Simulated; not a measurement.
# interstitial N in Si: molecular dynamics, part 3 of 3

The plan is to see whether the interstitial stays in its void or moves on. The start is relaxed first. Runs: 150 steps of 1.5 fs under a Langevin thermostat at 1500 K; 70 steps of 1 fs under a Nosé-Hoover thermostat at 2100 K. The host cell (diamond) has 16 atoms; the extra atom is the last.

DFT PBE, plane waves, PAW, scalar-relativistic, collinear spin.

## Step 11: Frames from the trajectory

Positions (Å) and forces (eV/Å):

```xyz
17
Lattice="0.000 5.430 5.430 5.430 0.000 5.430 5.430 5.430 0.000" Properties=species:S:1:pos:R:3:forces:R:3 pbc="T T T" time_fs=12.0 T=1742 dE=0.7445
Si    0.360    0.127    0.492    0.205    0.440   -0.325
Si    2.003    1.044    1.881    1.014   -0.597   -0.854
Si    3.543    2.150    0.547   -0.758    1.177   -0.382
Si    4.842    3.921    1.744   -1.042   -1.292    0.448
Si    3.209   -0.327    3.286    0.220   -1.442   -0.188
Si    4.376    1.341    4.441    0.750   -0.844   -0.385
Si    5.998    2.651    3.365   -1.385   -1.695   -3.041
Si    7.226    3.709    4.708    2.509    2.309    2.361
Si    0.503    2.282    2.825   -1.691    1.163    2.065
Si    1.460    4.249    4.348    0.023   -1.913   -0.403
Si    2.597    4.544    2.385   -0.240    0.667   -1.369
Si    3.804    6.291    3.279    1.322    0.860    0.211
Si    3.143    2.959    5.356   -1.001    0.113    2.195
Si    4.602    3.697    7.127   -0.935    2.037   -0.597
Si    5.574    5.492    5.739    1.276   -1.019    0.816
Si    7.305    6.953    7.063   -0.312   -0.501   -0.321
N     4.085    6.163    5.045    0.044    0.535   -0.232
17
Lattice="0.000 5.430 5.430 5.430 0.000 5.430 5.430 5.430 0.000" Properties=species:S:1:pos:R:3:forces:R:3 pbc="T T T" time_fs=23.0 T=1452 dE=1.3974
Si    0.382    0.119    0.464   -0.181    0.779    0.231
Si    2.036    1.054    1.852    1.694   -1.193   -0.964
Si    3.623    2.157    0.596   -0.941    1.565   -0.259
Si    4.979    3.902    1.802   -1.366   -0.659   -0.481
Si    3.188   -0.367    3.283    0.186   -0.889   -0.272
Si    4.333    1.269    4.439    0.434    1.271    0.316
Si    6.083    2.663    3.346   -1.856   -2.172   -1.185
Si    7.299    3.715    4.738    1.966    1.763    2.345
Si    0.487    2.224    2.669   -3.036    1.926    2.585
Si    1.422    4.312    4.327    0.679   -2.309   -1.367
Si    2.677    4.511    2.289   -0.935    0.188   -0.767
Si    3.718    6.216    3.327    1.640    1.413   -0.112
Si    2.921    2.959    5.524    0.738   -0.752    0.644
Si    4.538    3.786    7.138   -0.215    1.272   -0.912
Si    5.571    5.572    5.629    1.364   -1.361    1.357
Si    7.329    6.994    7.148   -0.504   -1.055   -0.680
N     4.001    6.159    5.069    0.330    0.215   -0.479
17
Lattice="0.000 5.430 5.430 5.430 0.000 5.430 5.430 5.430 0.000" Properties=species:S:1:pos:R:3:forces:R:3 pbc="T T T" time_fs=35.0 T=1544 dE=1.3685
Si    0.402    0.142    0.441    0.051    0.112    0.185
Si    2.135    1.018    1.783   -0.896    0.168    0.453
Si    3.670    2.234    0.634   -0.450    0.791   -0.780
Si    5.065    3.854    1.841   -1.551    0.703   -1.558
Si    3.176   -0.449    3.268    0.330    0.637    0.191
Si    4.305    1.243    4.449    0.033    1.383    0.331
Si    6.097    2.582    3.285   -0.548   -0.603    3.093
Si    7.464    3.797    4.874   -0.582   -0.454    0.204
Si    0.342    2.239    2.611   -0.862    0.513    1.384
Si    1.408    4.274    4.244    0.399   -2.034   -0.962
Si    2.724    4.488    2.148   -0.911    0.421    0.003
Si    3.698    6.196    3.370    1.363    1.198   -1.135
Si    2.710    2.934    5.736    2.088    0.588   -1.719
Si    4.458    3.943    7.106    0.729   -0.046   -1.289
Si    5.627    5.598    5.571    0.250   -0.857    1.395
Si    7.332    6.982    7.213   -0.525   -2.762   -0.352
N     3.947    6.179    5.065    1.081    0.241    0.558
17
Lattice="0.000 5.430 5.430 5.430 0.000 5.430 5.430 5.430 0.000" Properties=species:S:1:pos:R:3:forces:R:3 pbc="T T T" time_fs=47.0 T=1664 dE=1.3831
Si    0.424    0.172    0.424    0.316   -0.524   -0.421
Si    2.203    0.985    1.728   -1.682    0.665    0.825
Si    3.694    2.351    0.637   -0.151   -0.747   -0.801
Si    5.082    3.831    1.813   -0.434    0.490   -0.452
Si    3.179   -0.505    3.264    0.284    1.648    0.587
Si    4.280    1.283    4.477   -0.200    0.578    0.346
Si    6.077    2.466    3.352   -0.411    0.725    2.373
Si    7.612    3.869    5.030   -1.602   -0.878   -1.015
Si    0.143    2.288    2.624    0.576    0.268    0.424
Si    1.412    4.134    4.110   -0.271   -1.185   -0.122
Si    2.728    4.484    2.003   -0.469    0.605    0.942
Si    3.745    6.236    3.367    0.911    0.749   -0.474
Si    2.591    2.934    5.878    2.033    1.034   -2.126
Si    4.410    4.103    7.010    0.996   -1.329   -0.902
Si    5.701    5.583    5.580   -0.232   -0.212    1.038
Si    7.309    6.840    7.261   -0.615   -2.222   -0.220
N     3.991    6.223    5.101    0.951    0.335   -0.001
17
Lattice="0.000 5.430 5.430 5.430 0.000 5.430 5.430 5.430 0.000" Properties=species:S:1:pos:R:3:forces:R:3 pbc="T T T" time_fs=58.0 T=1612 dE=1.8260
Si    0.458    0.180    0.390    0.009   -0.804   -0.876
Si    2.198    0.981    1.711   -1.187    0.866    0.807
Si    3.711    2.432    0.606    0.111   -2.332   -0.381
Si    5.077    3.832    1.765    0.530    0.166    0.803
Si    3.195   -0.489    3.282    0.501    1.686    0.219
Si    4.246    1.347    4.520   -0.619   -0.186    0.756
Si    6.043    2.384    3.519    0.504    1.341   -0.086
Si    7.685    3.900    5.133   -2.203   -0.612   -2.673
Si   -0.024    2.349    2.655    1.691    0.864   -0.630
Si    1.406    3.947    3.975   -0.446   -0.241    0.689
Si    2.712    4.504    1.905    0.404   -0.111    2.135
Si    3.831    6.306    3.342   -0.018   -0.330    0.852
Si    2.564    2.972    5.923    1.080   -0.545   -1.306
Si    4.404    4.200    6.882    0.080   -1.996    0.695
Si    5.763    5.558    5.632   -0.238    0.444    0.037
Si    7.260    6.615    7.297   -0.723    1.460   -0.214
N     4.117    6.295    5.136    0.523    0.331   -0.827
17
Lattice="0.000 5.430 5.430 5.430 0.000 5.430 5.430 5.430 0.000" Properties=species:S:1:pos:R:3:forces:R:3 pbc="T T T" time_fs=70.0 T=1458 dE=2.5473
Si    0.497    0.150    0.311   -0.278   -0.964   -0.802
Si    2.134    1.019    1.731   -0.700    0.868    0.695
Si    3.734    2.419    0.552   -0.027   -1.795    0.240
Si    5.092    3.842    1.745    0.417   -0.006    1.064
Si    3.237   -0.391    3.312    0.281    1.103   -0.282
Si    4.178    1.414    4.605   -0.516   -0.448    0.865
Si    6.028    2.352    3.712    1.075    1.352   -1.463
Si    7.666    3.905    5.127   -1.762   -0.581   -2.749
Si   -0.137    2.461    2.660    1.887    0.932   -1.583
Si    1.382    3.721    3.853    0.444    0.997    1.433
Si    2.715    4.515    1.893    1.435   -1.636    2.155
Si    3.926    6.369    3.352   -0.967   -1.465    0.908
Si    2.586    2.992    5.909    0.148   -1.484   -1.050
Si    4.401    4.219    6.768   -0.643   -1.629    1.746
Si    5.823    5.549    5.693   -0.421    0.496   -1.055
Si    7.167    6.426    7.333   -0.740    4.290    0.722
N     4.316    6.407    5.101    0.367   -0.029   -0.842
```

Reading of run 2. Against a set 2100 K the second half averages 1571 K with a spread of 101 K (in equilibrium 17 atoms would scatter by about 429 K, over a far longer run); 104 meV/atom has gone into potential energy, and a thermostat that acts over some 50 fs has not made it up in 70 fs. The conserved energy strays from its start by at most 0.15 meV/atom, under 0.1 % of the mean kinetic energy, which is good for a step of 1 fs. The farthest move is 1.01 Å against a mean nearest distance of 2.2 Å: a large displacement, and the run is too short to tell whether atoms leave their places. The interstitial N17 strays up to 0.26 Å from where this run began and ends 0.26 Å from it (the host's drift taken out), so it has kept its site.

## Step 12: What came out

The summary covers parts 1 to 3.

| quantity | value |
| --- | --- |
| relaxation of the start | 13 moves, 1.458 eV lower |
| run 1: length | 150 steps of 1.5 fs |
| run 1: temperature, first and last step | 1412 and 981 K |
| run 1: temperature, second half | mean 1212 K, from 918 to 1533 K |
| run 1: potential energy, second half | +138 meV/atom from this run's first step |
| run 1: mean square displacement, second half | N 0.134, Si 0.117 Å² |
| run 2: length | 70 steps of 1 fs |
| run 2: temperature, first and last step | 2100 and 1458 K |
| run 2: temperature, second half | mean 1571 K, from 1406 to 1721 K |
| run 2: potential energy, second half | +104 meV/atom from this run's first step |
| run 2: largest change of the conserved energy | 0.15 meV/atom |
| run 2: mean square displacement, second half | Si 0.201, N 0.045 Å² |

In words: Mean temperatures of the second halves: 1212 K, 1571 K. In the last run: the interstitial N17 strays up to 0.26 Å from where this run began and ends 0.26 Å from it (the host's drift taken out), so it has kept its site. Averages from a run of 70 fs with 17 atoms are rough. The settings are cheap ones for dynamics (low accuracy level or one k-point).

Wall-clock times with 17 atoms in the input: PBE relaxation, 2.7 min; PBE dynamics run (2 runs), 14 to 19 min each. They ran on one thread of Arm Neoverse V2. Launch command: `dft run input.yaml --threads 1 --pin off --max-ram 3072MiB --backend cpu --events-out ev --progress --plain --runs-dir out`. Each time covers all that its run computed. The machines were shared, so the times are rough. The program was a development build.
